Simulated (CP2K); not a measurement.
# CH4F2OSi (SMILES O[SiH2]C(F)F) at GFN2-xTB

Aim: the vertical ionisation energy of CH4F2OSi at GFN2-xTB, from 2 runs. 

The calculation is run with CP2K 2026.2.

2 further runs of the same task are left out: 1 that didn't finish, 1 set aside as unsound or not needed.

### Step 1. The system as given

The species is CH4F2OSi (9 atoms), meant as a singlet with charge 0. SMILES: `O[SiH2]C(F)F`. Geometry: relaxed at GFN2-xTB. This is one conformer, not always the lowest.

Bond lengths: O1–Si2 1.616 Å, Si2–C3 1.943 Å, C3–F4 1.371 Å, C3–F5 1.361 Å, O1–H6 0.955 Å, Si2–H7 1.452 Å, Si2–H8 1.458 Å, C3–H9 1.100 Å. Some angles: O1–Si2–C3 107.8°, Si2–C3–F4 109.5°, Si2–C3–F5 112.3°, F4–C3–F5 105.8°, O1–Si2–H7 104.0°, O1–Si2–H8 113.2°, C3–Si2–H7 108.5°, C3–Si2–H8 105.9°, Si2–O1–H6 123.9°, Si2–C3–H9 115.8°.

### Step 2. Energy and gradient at GFN2-xTB

File mol.inp:

```
&GLOBAL
 PROJECT mol
 RUN_TYPE ENERGY_FORCE
 PRINT_LEVEL MEDIUM
&END GLOBAL

&FORCE_EVAL
 METHOD QUICKSTEP
 &DFT
  &QS
   METHOD XTB
   EPS_DEFAULT 1.0E-10
   &XTB
    GFN_TYPE TBLITE
    &TBLITE
     METHOD GFN2
    &END TBLITE
    CHECK_ATOMIC_CHARGES F
   &END XTB
  &END QS
  &POISSON
   PERIODIC NONE
   POISSON_SOLVER ANALYTIC
  &END POISSON
  &SCF
   SCF_GUESS ATOMIC
   EPS_SCF 1.0E-06
   MAX_SCF 150
   ADDED_MOS 2
   &DIAGONALIZATION
    ALGORITHM STANDARD
   &END DIAGONALIZATION
   &MIXING
    METHOD DIRECT_P_MIXING
    ALPHA 0.4
   &END MIXING
   &SMEAR ON
    METHOD FERMI_DIRAC
    ELECTRONIC_TEMPERATURE [K] 300
   &END SMEAR
  &END SCF
  &PRINT
   &MOMENTS
    PERIODIC F
    REFERENCE COM
    MAX_MOMENT 1
   &END MOMENTS
   &MO ON
    ENERGIES T
    OCCUPATION_NUMBERS T
    NDIGITS 6
    &EACH
     QS_SCF 0
    &END EACH
    ADD_LAST NUMERIC
   &END MO
   &HIRSHFELD OFF
   &END HIRSHFELD
  &END PRINT
 &END DFT
 &SUBSYS
  &CELL
   ABC 11.8 11.2 11
   PERIODIC NONE
  &END CELL
  &COORD
   O     -1.735160     0.259480     0.604430
   Si    -0.627090    -0.620320    -0.176000
   C      1.006960     0.427060    -0.264840
   F      1.388970     0.786330     1.002250
   F      2.047900    -0.283560    -0.778780
   H     -1.586940     0.672660     1.453130
   H     -1.163920    -0.750480    -1.518390
   H     -0.276170    -1.851610     0.521190
   H      0.945450     1.360440    -0.843010
  &END COORD
  &TOPOLOGY
   &CENTER_COORDINATES
   &END CENTER_COORDINATES
  &END TOPOLOGY
 &END SUBSYS
 &PRINT
  &FORCES ON
  &END FORCES
 &END PRINT
&END FORCE_EVAL
```

Launch:

```console
$ OMP_NUM_THREADS=1 cp2k.psmp mol.inp > mol.out
```

The log of the run, shortened:

```text
CP2K| version string:                                       CP2K version 2026.2
[...]
 GLOBAL| Method name                                                        CP2K
[...]
 GLOBAL| Run type                                                   ENERGY_FORCE
[...]
                             - Atoms:                                          9
[...]
                             - Spherical basis functions:                     29
[...]
 Number of electrons:                                                         32
[...]
  *** SCF run converged in    15 steps ***
[...]
  Fermi energy:                                                -0.23260486517790
[...]
 TB_DIPOLE| Moment [Debye]         -3.19169629      -0.51160449       0.11788520
 TB_DIPOLE| Derivative [a.u.]       0.00000000       0.00000000       0.00000000
[...]
 ENERGY| Total FORCE_EVAL ( QS ) energy [hartree]            -19.485338016327834
 FORCES| Atomic forces [hartree/bohr]
 FORCES|   Atom     x               y               z               |f|
 FORCES|      1  1.70182200E-04  1.31159664E-04  2.06715473E-04   2.98154533E-04
 FORCES|      2  8.04454846E-05  1.55901201E-04 -2.58332780E-06   1.75451800E-04
 FORCES|      3 -1.98739187E-04 -1.69505475E-04  4.70975633E-05   2.65419575E-04
 FORCES|      4 -4.25314047E-05  3.32036210E-05 -2.98455826E-05   6.16616545E-05
 FORCES|      5 -9.03233124E-05  6.98885046E-05  3.16714779E-05   1.18514920E-04
 FORCES|      6 -1.97816421E-05 -1.62862634E-04 -2.12845676E-04   2.68735618E-04
 FORCES|      7  3.73819868E-05 -1.98899977E-05  1.19378406E-06   4.23609497E-05
 FORCES|      8 -4.59686398E-06 -1.81493784E-05 -1.05225741E-05   2.14768634E-05
 FORCES|      9  6.79627386E-05 -1.97455062E-05 -3.08811377E-05   7.72169898E-05
 FORCES| Sum    -2.02989752E-16 -1.36711118E-17 -7.97159647E-17
 FORCES| Total atomic force                                       2.18509436E-16
[...]
```

Wall time 0.46 s (1 thread of Arm Neoverse N1, shared host); peak memory 0.14 GiB.

### Step 3. The doublet cation at the same level

File gas.inp:

```
&global
    project gas
    run_type ENERGY_FORCE
    print_level MEDIUM
&end global
&force_eval
    method QS
    &dft
        charge 1
        multiplicity 2
        uks T
        # Quickstep
        &qs
            method XTB
            eps_default 1.0E-10
            &xtb
                gfn_type TBLITE
                &tblite
                    method GFN2
                &end tblite
                check_atomic_charges F
            &end xtb
        &end qs
        # isolated system
        &poisson
            periodic NONE
            poisson_solver ANALYTIC
        &end poisson
        &scf
            scf_guess ATOMIC
            eps_scf 1.0E-06
            max_scf 150
            added_mos 8
            &diagonalization
                algorithm STANDARD
            &end diagonalization
            &mixing
                method DIRECT_P_MIXING
                alpha 0.4
            &end mixing
            &smear ON
                method FERMI_DIRAC
                electronic_temperature [K] 300
            &end smear
        &end scf
        &print
            &moments
                periodic F
                reference COM
                max_moment 1
            &end moments
            &mo ON
                energies T
                occupation_numbers T
                ndigits 6
                &each
                    qs_scf 0
                &end each
                add_last NUMERIC
            &end mo
            &hirshfeld OFF
            &end hirshfeld
        &end print
    &end dft
    &subsys
        &cell
            abc 11.8 11.2 11
            periodic NONE
        &end cell
        &coord
            O     -1.735160     0.259480     0.604430
            Si    -0.627090    -0.620320    -0.176000
            C      1.006960     0.427060    -0.264840
            F      1.388970     0.786330     1.002250
            F      2.047900    -0.283560    -0.778780
            H     -1.586940     0.672660     1.453130
            H     -1.163920    -0.750480    -1.518390
            H     -0.276170    -1.851610     0.521190
            H      0.945450     1.360440    -0.843010
        &end coord
        &topology
            &center_coordinates
            &end center_coordinates
        &end topology
    &end subsys
    &print
        &forces ON
        &end forces
    &end print
&end force_eval
```

Launch:

```console
$ OMP_NUM_THREADS=1 cp2k.psmp -i gas.inp > gas.out 2>&1
```

The log of the run, shortened:

```text
CP2K| version string:                                       CP2K version 2026.2
[...]
 GLOBAL| Method name                                                        CP2K
[...]
 GLOBAL| Run type                                                   ENERGY_FORCE
[...]
                             - Atoms:                                          9
[...]
                             - Spherical basis functions:                     29
[...]
 Number of electrons:                                                         16
[...]
  *** SCF run converged in    23 steps ***
[...]
  Fermi energy:                                                -0.65554078059322
[...]
 TB_DIPOLE| Moment [Debye]         -3.66716218      -0.92568118      -0.43776759
 TB_DIPOLE| Derivative [a.u.]       0.00000000       0.00000000       0.00000000
[...]
 ENERGY| Total FORCE_EVAL ( QS ) energy [hartree]            -18.950213165084804
 FORCES| Atomic forces [hartree/bohr]
 FORCES|   Atom     x               y               z               |f|
 FORCES|      1  2.52313277E-02 -1.02617122E-02 -1.14834785E-02   2.95599884E-02
 FORCES|      2 -5.01637983E-02 -5.81629649E-03  2.23009914E-03   5.05490782E-02
 FORCES|      3  7.21976650E-02  1.45893016E-02  1.65689716E-02   7.54975587E-02
 FORCES|      4 -1.35050379E-02 -1.12429968E-02 -2.40468451E-02   2.97832467E-02
 FORCES|      5 -2.72111806E-02  9.97776421E-03  1.04004881E-02   3.07924387E-02
 FORCES|      6 -7.65073112E-03  4.91542723E-03  8.22179997E-03   1.22594089E-02
 FORCES|      7  2.48714282E-03  1.57368898E-03 -3.37200656E-03   4.47580212E-03
 FORCES|      8  8.15056268E-03 -2.22548586E-03  4.40408967E-03   9.52787832E-03
 FORCES|      9 -9.53595027E-03 -1.50969065E-03 -2.92311841E-03   1.00875237E-02
 FORCES| Sum     1.52655666E-16  7.89299182E-17  5.94142791E-17
 FORCES| Total atomic force                                       1.81834378E-16
[...]
```

It took 0.52 s on 1 thread of Arm Neoverse N1, shared host; peak memory 0.14 GiB.

### Step 4. Results

At GFN2-xTB:

| quantity | value |
| --- | --- |
| singlet CH4F2OSi: total energy | -19.48534 Eh |
| singlet CH4F2OSi: dipole moment (from atomic charges alone) | 3.23 D |
| singlet CH4F2OSi: HOMO energy | -11.27 eV |
| singlet CH4F2OSi: LUMO energy | -5.45 eV |
| singlet CH4F2OSi: HOMO–LUMO gap | 5.81 eV |
| singlet CH4F2OSi: largest force on an atom | 0.015 eV/Å |
| doublet cation: total energy | -18.95021 Eh |
| doublet cation: HOMO energy (highest over α and β) | -17.90 eV |
| doublet cation: LUMO energy (lowest over α and β) | -17.78 eV |
| doublet cation: largest force on an atom | 3.882 eV/Å |
| vertical ionisation energy (to the doublet cation) | 14.561 eV |

What this shows: Removing an electron at fixed nuclei costs 14.56 eV (1405 kJ/mol). No empirical shift is applied, and without it xTB methods put this difference several eV too high. The dipole (singlet CH4F2OSi) comes from point charges on the atoms alone, without atomic dipoles, so it is partial.
